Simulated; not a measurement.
# CdAs: one candidate structure, part 3 of 4

Aim: relax CdAs from this start, HCl type (Cmc2_1, No. 36), and see where it ends.

DFT PBE, scalar-relativistic, plane waves, PAW.

### Step 4. A loose first relaxation

File input.yaml:

```yaml
crystal:
  lattice:
    - [-1.7610161656, 1.7610161656, 3.9850917733]
    - [1.7610161656, -1.7610161656, 3.9850917733]
    - [1.7610161656, 1.7610161656, -3.9850917733]
  atoms:
    - { symbol: Cd, position: [0.4981001985, 0.4981001985, 0.0] }
    - { symbol: As, position: [0.8318998015, 0.8318998015, 0.0] }
basis:
  ecutwfc: 420
kpoints:
  mp_grid: { grid: [8, 8, 8] }
hamiltonian:
  xc: pbe
scf:
  occupations: { method: gaussian, width: 0.1 }
  lower_state_search: "off"
output:
  forces: true
  stress: true
  eigenvalues: true
relax:
  adjacent_minimum: "off"
  f_tol: 0.04
  max_steps: 70
  cell: { stress_tol: 0.4 }
```

Launch:

```console
$ dft run input.yaml --threads 1 --pin off --max-ram 2560MiB --backend cpu --events-out ev --progress --plain --runs-dir out
```

The program printed:

```text
Warning: RAYON_NUM_THREADS=1 ignored (pool sized by the plan → 1); use --threads N
Engine: dft, x86_64-unknown-linux-gnu
Pseudopotentials: kind: paw
Pseudopotential: Cd, paw, valence charge 20, recommended cutoff 420 eV (normal), Cd.paw
Pseudopotential: As, paw, valence charge 15, recommended cutoff 420 eV (normal), As.paw
Functional definition: PBE
  parameter kappa = 0.804
  parameter beta = 0.06672455060314922
  exchange = pbe_x(kappa = kappa, mu = beta*pi^2/3)
  correlation = pbe_c(beta = beta)
Crystal: 2 atoms, lattice volume = 49.434 Å³
Basis set: ecut = 420 eV, 973 PW (Γ), exchange–correlation on 64×64×64 points (8 copies of the dense FFT grid, shifted against one another)
Bands: 22, of which v1, the nominal top of the filled ones, is band 18 counted from 1 (17 counted from 0)
Symmetry: 8 space group operations
Space group: I4mm (ITA 107), of the structure as read, at distance tolerance 3.7e-5 Å
k-points: 59 of 512 (time reversal used)
Non-local potential: Cd, projectors of the file, l = 0: 3, l = 1: 2, l = 2: 2, l = 3: 1
Non-local potential: As, projectors of the file, l = 0: 2, l = 1: 2, l = 2: 3, l = 3: 1
PAW form: soft (Blöchl's): semilocal exchange-correlation on the pseudo side does not see the compensation charge
PAW one-centre angular grid: Cd, 590 points (default); XC on 64 Gauss nodes
PAW one-centre angular grid: As, 590 points (default); XC on 64 Gauss nodes
Initial density: superposition of atomic densities (neutral atoms: chi_scale 0, normalization atom), corrected by the library's trained network
Initial wavefunctions: pseudopotential atomic-orbital guess
Functional: x = pbe(κ = 0.804, μ = 0.2195149727645171), c = pbe(β = 0.06672455060314922)
SCF iter   1: F=—  HF=-13110.377937 eV  |F-HF|=—  |Δ(HF+E_count)|=         —  Δρ=1.70e-3  dr2=2.22e-3  ethr=1.77e-3  ⟨swp⟩=5.6  Hψ=5343  notcnv=0
preconditioner: auto → none  [insulator: Δε(μ)=0.242 eV  Ē_g=12.003 eV  σ=0.100 eV  W_gap=0.55  n_scr=14 (ndim 8)  ℏωp=21.8 eV  f_vac=0.074  D(μ)=0.64/eV (n_scr^D=0)  ε∞_Penn≈4.3]
SCF iter   2: F=—  HF=-13110.378545 eV  |F-HF|=—  |Δ(HF+E_count)|=   6.08e-4  Δρ=8.26e-4  dr2=2.53e-4  ethr=6.35e-6  ⟨swp⟩=2.0  Hψ=2249  notcnv=0
SCF iter   3: F=—  HF=-13110.378734 eV  |F-HF|=—  |Δ(HF+E_count)|=   1.88e-4  Δρ=3.58e-4  dr2=4.93e-5  ethr=7.22e-7  ⟨swp⟩=2.0  Hψ=1778  notcnv=0
SCF iter   4: F=—  HF=-13110.378777 eV  |F-HF|=—  |Δ(HF+E_count)|=   4.34e-5  Δρ=1.34e-4  dr2=7.26e-6  ethr=1.41e-7  ⟨swp⟩=2.0  Hψ=1779  notcnv=0
SCF iter   5: F=—  HF=-13110.378780 eV  |F-HF|=—  |Δ(HF+E_count)|=   2.42e-6  Δρ=3.19e-5  dr2=3.16e-7  ethr=2.07e-8  ⟨swp⟩=2.0  Hψ=1776  notcnv=0
SCF iter   6: F=-13110.378780 eV  HF=-13110.378780 eV  |F-HF|=1.38e-8  |Δ(HF+E_count)|=   5.84e-7  Δρ=4.56e-6  dr2=7.42e-9  ethr=2.86e-10  ⟨swp⟩=5.7  Hψ=5351  notcnv=0
SCF 1 converged in 6 iterations: F = -13110.378780 eV  dr2 = 7.42e-9
relax step   1: F+E_penalty+E_count = -13110.37878017 eV  Δ(F+E_penalty+E_count) = +0.000e0 eV  max|allowed force component| = 8.092e-3 eV/Å  Δτ_max = 0.0000 Å  P = +0.702 GPa  Ω = 49.434 Å³  (6 SCF iters, dr2 threshold 1.00e-7 eV, accepted)
Crystal: 2 atoms, lattice volume = 50.895 Å³
Basis set: ecut = 420 eV, 993 PW (Γ), exchange–correlation on 64×64×64 points (8 copies of the dense FFT grid, shifted against one another)
Initial density: handed on by an earlier stage of this run
Initial wavefunctions: those handed on with the density
iter 1 solved again at ethr=6.46e-6 eV; its pass at ethr=3.10e-3 eV (dr2=2.26e-3 eV) is discarded
SCF iter   1: F=—  HF=-13110.389265 eV  |F-HF|=—  |Δ(HF+E_count)|=         —  Δρ=2.37e-3  dr2=2.38e-3  ethr=6.46e-6  ⟨swp⟩=2.0  Hψ=8123  notcnv=0
preconditioner: auto → Kerker (q_TF=auto, 2.563 Å⁻¹)  [metal: Δε(μ)=0.039 eV  Ē_g=11.884 eV  σ=0.100 eV  W_gap=0.21  n_scr=14 (ndim 8)  ℏωp=21.5 eV  f_vac=0.080  D(μ)=0.68/eV (n_scr^D=0)]
SCF iter   2: F=—  HF=-13110.388818 eV  |F-HF|=—  |Δ(HF+E_count)|=   4.48e-4  Δρ=1.39e-3  dr2=1.01e-3  ethr=6.46e-6  ⟨swp⟩=1.0  Hψ=1300  notcnv=0
SCF iter   3: F=—  HF=-13110.388564 eV  |F-HF|=—  |Δ(HF+E_count)|=   2.53e-4  Δρ=2.69e-4  dr2=8.37e-5  ethr=2.89e-6  ⟨swp⟩=2.0  Hψ=1976  notcnv=0
SCF iter   4: F=—  HF=-13110.388561 eV  |F-HF|=—  |Δ(HF+E_count)|=   2.88e-6  Δρ=1.30e-4  dr2=1.99e-5  ethr=2.39e-7  ⟨swp⟩=2.0  Hψ=2092  notcnv=0
SCF iter   5: F=—  HF=-13110.388553 eV  |F-HF|=—  |Δ(HF+E_count)|=   8.05e-6  Δρ=6.34e-5  dr2=3.30e-6  ethr=5.69e-8  ⟨swp⟩=2.0  Hψ=2092  notcnv=0
SCF iter   6: F=—  HF=-13110.388555 eV  |F-HF|=—  |Δ(HF+E_count)|=   1.43e-6  Δρ=2.95e-5  dr2=4.33e-7  ethr=9.42e-9  ⟨swp⟩=2.0  Hψ=1799  notcnv=0
SCF iter   7: F=-13110.388555 eV  HF=-13110.388555 eV  |F-HF|=4.31e-8  |Δ(HF+E_count)|=   2.95e-7  Δρ=1.05e-5  dr2=6.53e-8  ethr=5.71e-10  ⟨swp⟩=5.3  Hψ=5847  notcnv=0
SCF 2 converged in 7 iterations: F = -13110.388555 eV  dr2 = 6.53e-8
relax step   2: F+E_penalty+E_count = -13110.38855491 eV  Δ(F+E_penalty+E_count) = -9.775e-3 eV  max|allowed force component| = 5.308e-2 eV/Å  Δτ_max = 0.0253 Å  P = -0.640 GPa  Ω = 50.895 Å³  energy of the carried Pulay correction = -3.705e-4 eV  (7 SCF iters, dr2 threshold 2.00e-7 eV, accepted)
Crystal: 2 atoms, lattice volume = 50.332 Å³
iter 1 solved again at ethr=3.11e-7 eV; its pass at ethr=3.10e-3 eV (dr2=1.09e-4 eV) is discarded
SCF iter   1: F=—  HF=-13110.390307 eV  |F-HF|=—  |Δ(HF+E_count)|=         —  Δρ=5.66e-4  dr2=1.11e-4  ethr=3.11e-7  ⟨swp⟩=3.4  Hψ=7764  notcnv=0
preconditioner: auto → Kerker (q_TF=auto, 2.568 Å⁻¹)  [metal: Δε(μ)=0.053 eV  Ē_g=11.935 eV  σ=0.100 eV  W_gap=0.29  n_scr=14 (ndim 8)  ℏωp=21.6 eV  f_vac=0.077  D(μ)=0.68/eV (n_scr^D=0)]
SCF iter   2: F=—  HF=-13110.390284 eV  |F-HF|=—  |Δ(HF+E_count)|=   2.33e-5  Δρ=3.12e-4  dr2=3.63e-5  ethr=3.11e-7  ⟨swp⟩=1.0  Hψ=1298  notcnv=0
SCF iter   3: F=—  HF=-13110.390278 eV  |F-HF|=—  |Δ(HF+E_count)|=   5.89e-6  Δρ=6.17e-5  dr2=3.13e-6  ethr=1.04e-7  ⟨swp⟩=2.0  Hψ=1973  notcnv=0
SCF iter   4: F=—  HF=-13110.390278 eV  |F-HF|=—  |Δ(HF+E_count)|=   4.95e-7  Δρ=3.02e-5  dr2=8.16e-7  ethr=8.94e-9  ⟨swp⟩=2.0  Hψ=2091  notcnv=0
SCF iter   5: F=-13110.390279 eV  HF=-13110.390279 eV  |F-HF|=1.19e-8  |Δ(HF+E_count)|=   6.74e-8  Δρ=1.27e-5  dr2=1.70e-7  ethr=5.71e-10  ⟨swp⟩=3.0  Hψ=5319  notcnv=0
SCF 3 converged in 5 iterations: F = -13110.390279 eV  dr2 = 1.70e-7
relax step   3: F+E_penalty+E_count = -13110.39027854 eV  Δ(F+E_penalty+E_count) = -1.724e-3 eV  max|allowed force component| = 5.836e-3 eV/Å  Δτ_max = 0.0059 Å  P = -0.068 GPa  Ω = 50.332 Å³  energy of the carried Pulay correction = -2.252e-4 eV  (5 SCF iters, dr2 threshold 2.00e-7 eV, accepted)
Initial wavefunctions: pseudopotential atomic-orbital guess (no wavefunctions were taken with the density)
iter 1 solved again at ethr=2.46e-8 eV; its pass at ethr=3.10e-3 eV (dr2=8.61e-6 eV) is discarded
SCF iter   1: F=—  HF=-13110.390479 eV  |F-HF|=—  |Δ(HF+E_count)|=         —  Δρ=6.49e-5  dr2=5.05e-7  ethr=2.46e-8  ⟨swp⟩=3.1  Hψ=8800  notcnv=0
preconditioner: auto → Kerker (q_TF=auto, 2.568 Å⁻¹)  [metal: Δε(μ)=0.053 eV  Ē_g=11.937 eV  σ=0.100 eV  W_gap=0.29  n_scr=14 (ndim 8)  ℏωp=21.6 eV  f_vac=0.078  D(μ)=0.68/eV (n_scr^D=0)]
SCF iter   2: F=—  HF=-13110.390486 eV  |F-HF|=—  |Δ(HF+E_count)|=   6.95e-6  Δρ=3.44e-5  dr2=2.05e-7  ethr=1.44e-9  ⟨swp⟩=2.1  Hψ=2301  notcnv=0
SCF iter   3: F=—  HF=-13110.390487 eV  |F-HF|=—  |Δ(HF+E_count)|=   6.89e-7  Δρ=6.28e-6  dr2=3.51e-8  ethr=5.85e-10  ⟨swp⟩=2.2  Hψ=1866  notcnv=0
SCF iter   4: F=—  HF=-13110.390487 eV  |F-HF|=—  |Δ(HF+E_count)|=   9.74e-9  Δρ=3.18e-6  dr2=1.07e-8  ethr=1.00e-10  ⟨swp⟩=3.0  Hψ=2244  notcnv=0
SCF iter   5: F=—  HF=-13110.390487 eV  |F-HF|=—  |Δ(HF+E_count)|=   7.56e-9  Δρ=8.99e-7  dr2=6.21e-10  ethr=3.66e-12  ⟨swp⟩=2.6  Hψ=4741  notcnv=0
SCF iter   6: F=-13110.390487 eV  HF=-13110.390487 eV  |F-HF|=1.13e-10  |Δ(HF+E_count)|=  2.69e-10  Δρ=4.64e-7  dr2=1.06e-10  ethr=1.77e-12  ⟨swp⟩=4.0  Hψ=4267  notcnv=0
SCF 4 converged in 6 iterations: F = -13110.390487 eV  dr2 = 1.06e-10
relax step   4: F+E_penalty+E_count = -13110.39048657 eV  Δ(F+E_penalty+E_count) = -2.080e-4 eV  max|allowed force component| = 5.917e-3 eV/Å  Δτ_max = 0.0000 Å  P = -0.070 GPa  Ω = 50.332 Å³  stress off target by 9.12e-2 GPa  SCF on the basis re-selected at this cell (its energy is not comparable with the rows above)  (6 SCF iters)
basis re-selected at this cell: Δ(F+E_penalty+E_count) = -2.080e-4 eV, ΔP = -0.002 GPa vs the last step (what re-selecting the basis moved, of the pressure what is left beyond the Pulay correction that the steps carried, after the strain that the cell walked since its last selection, with what the two solves' SCF thresholds leave and, on support functions, any second-order correction that the steps lacked; it is no measure of the basis error at this ecutwfc). This SCF's stress stands 9.12e-2 GPa from its target on what of the cell is left free (relax.cell.stress_tol is 4.00e-1 GPa) and its largest allowed force component is 5.92e-3 eV/Å (relax.f_tol is 4.00e-2 eV/Å): within both
SCF converged after 6 iterations
Free energy (F): -13110.390487 eV
Harris-Foulkes:  -13110.390487 eV  (|F-HF|=1.13e-10)
Internal energy: -13110.387110 eV  (E = F + TS)
E sigma→0 (E₀):  -13110.388798 eV
Entropy (-TS):   -0.003376 eV (-1.688 meV/atom)
Fermi energy:    9.787085 eV
--- Per-component energies (eV) ---
  E_band       = -717.554484
  E_kinetic    = 606.324483
  E_local      = -5288.040854  (includes V_loc(G=0)·N_el)
  E_nonlocal   = -638.062908
  E_hartree    = 2604.337517
  E_xc         = -255.408046
  E_vxc        = -300.115246  (∫ρ·V_xc dr)
  E_paw        = -5917.316878  (= ΣΔE_a)
  E_vpaw       = -306.334981  (= ΣTr[D̂ρ^β])
  E_aug_tail   = 0.000021  (compensation charges beyond the density's cutoff)
  E_ewald      = -4222.220445
  E_smearing   = -0.003376  (= −TS)
  E_closure    = 0.000000  (closes the sum)
  Σ components = -13110.390487   (vs F -13110.390487, Δ=0.00e0)
--- Forces (eV/Å), atoms counted from 1 ---
  atom   1  Cd    -0.00000000     0.00000000    -0.00591755
  atom   2  As     0.00000000     0.00000000     0.00591646
  max |Σ_I F_I| component: 1.09e-6 eV/Å
--- Stress (GPa, compression-positive) ---
       -0.059470      -0.000000       0.000000
       -0.000000      -0.059470      -0.000000
        0.000000      -0.000000      -0.091158
  P = ⅓ Tr σ = -0.0700 GPa (-0.700 kbar)
--- Band table (eV; the first three rows and the last of 59) ---
  k-point 0: bands = ["-92.7686", "-53.8345", "-53.8345", "-53.8117", "-25.7286", "-25.7272", "-25.6489", "-25.6489", "-25.6267", "-2.0079", "0.9755", "1.0772", "1.2964", "1.2964", "1.4045", "9.1834", "9.8771", "10.6426", "10.6426", "14.4580", "16.7809", "17.1196"]
  k-point 1: bands = ["-92.7685", "-53.8348", "-53.8348", "-53.8116", "-25.7289", "-25.7262", "-25.6491", "-25.6490", "-25.6263", "-1.7794", "1.0334", "1.1294", "1.2706", "1.3231", "1.3606", "8.5089", "9.2186", "9.9857", "11.3997", "15.6838", "15.7135", "16.0462"]
  k-point 2: bands = ["-92.7685", "-53.8356", "-53.8356", "-53.8115", "-25.7297", "-25.7238", "-25.6495", "-25.6494", "-25.6255", "-1.2395", "1.1340", "1.1475", "1.2682", "1.3310", "1.5202", "7.0991", "8.8289", "9.0291", "12.4414", "13.9762", "14.4892", "16.5394"]
  k-point 58: bands = ["-92.7686", "-53.8345", "-53.8345", "-53.8118", "-25.7285", "-25.7272", "-25.6488", "-25.6488", "-25.6269", "-1.5485", "1.0575", "1.3862", "1.3862", "1.4103", "1.5431", "4.2766", "9.7491", "9.7491", "12.7680", "16.0943", "17.3245", "20.9018"]
--- Relaxed structure (3 steps of the walk, 3 accepted, 1 SCFs on fresh bases) ---
  F+E_penalty+E_count = -13110.39048657 eV   max|allowed force component| = 5.917e-3 eV/Å   (the final SCF, on the basis selected at the relaxed cell)
  cell:  # Å, volume = 50.3321 Å³
    - [-1.7977459428185714, 1.7977459428185714, 3.8933924640596875]
    - [1.7977459428185714, -1.7977459428185714, 3.8933924640596875]
    - [1.7977459428185714, 1.7977459428185714, -3.8933924640596875]
  atoms:
    - { symbol: Cd, position: [0.49419445591124794, 0.49419445591124794, -4.712287981441037e-18] }
    - { symbol: As, position: [0.8358055440887522, 0.8358055440887522, -3.348173667108451e-18] }
```

It took 57 s on 1 thread of Intel Xeon at 2.50GHz (Skylake/Cascade Lake), shared host; peak memory 0.42 GiB.

Relaxation path:

| step | E - E(step 1) (eV/cell) | largest force component (eV/Å) | pressure (GPa) | volume (Å³) |
| --- | --- | --- | --- | --- |
| 1 | 0.0000 | 0.0081 | 0.70 | 49.43 |
| 2 | -0.0098 | 0.0531 | -0.64 | 50.90 |
| 3 | -0.0115 | 0.0058 | -0.07 | 50.33 |
| 4 | -0.0117 | 0.0059 | -0.07 | 50.33 |

Step 1 is the start. Step 4 repeats the geometry before it on a plane-wave basis chosen anew for that cell, so its energy need not be comparable with the rows above.

Lengths and angles in the start's conventional setting:

|  | before | after | change |
| --- | --- | --- | --- |
| a (Å) | 3.522 | 3.595 | +2.1 % |
| b (Å) | 3.522 | 3.595 | +2.1 % |
| c (Å) | 7.970 | 7.787 | -2.3 % |
| volume (Å³/atom) | 24.72 | 25.17 | +1.8 % |
| shortest distance (Å) | 2.660 | 2.660 | 0.0 % |
| space group (0.01 Å) | I4mm | I4mm | same |

The run keeps the 8 symmetry operations of the start, so it could not have lowered the symmetry.

(Continued in part 4 of 4.)
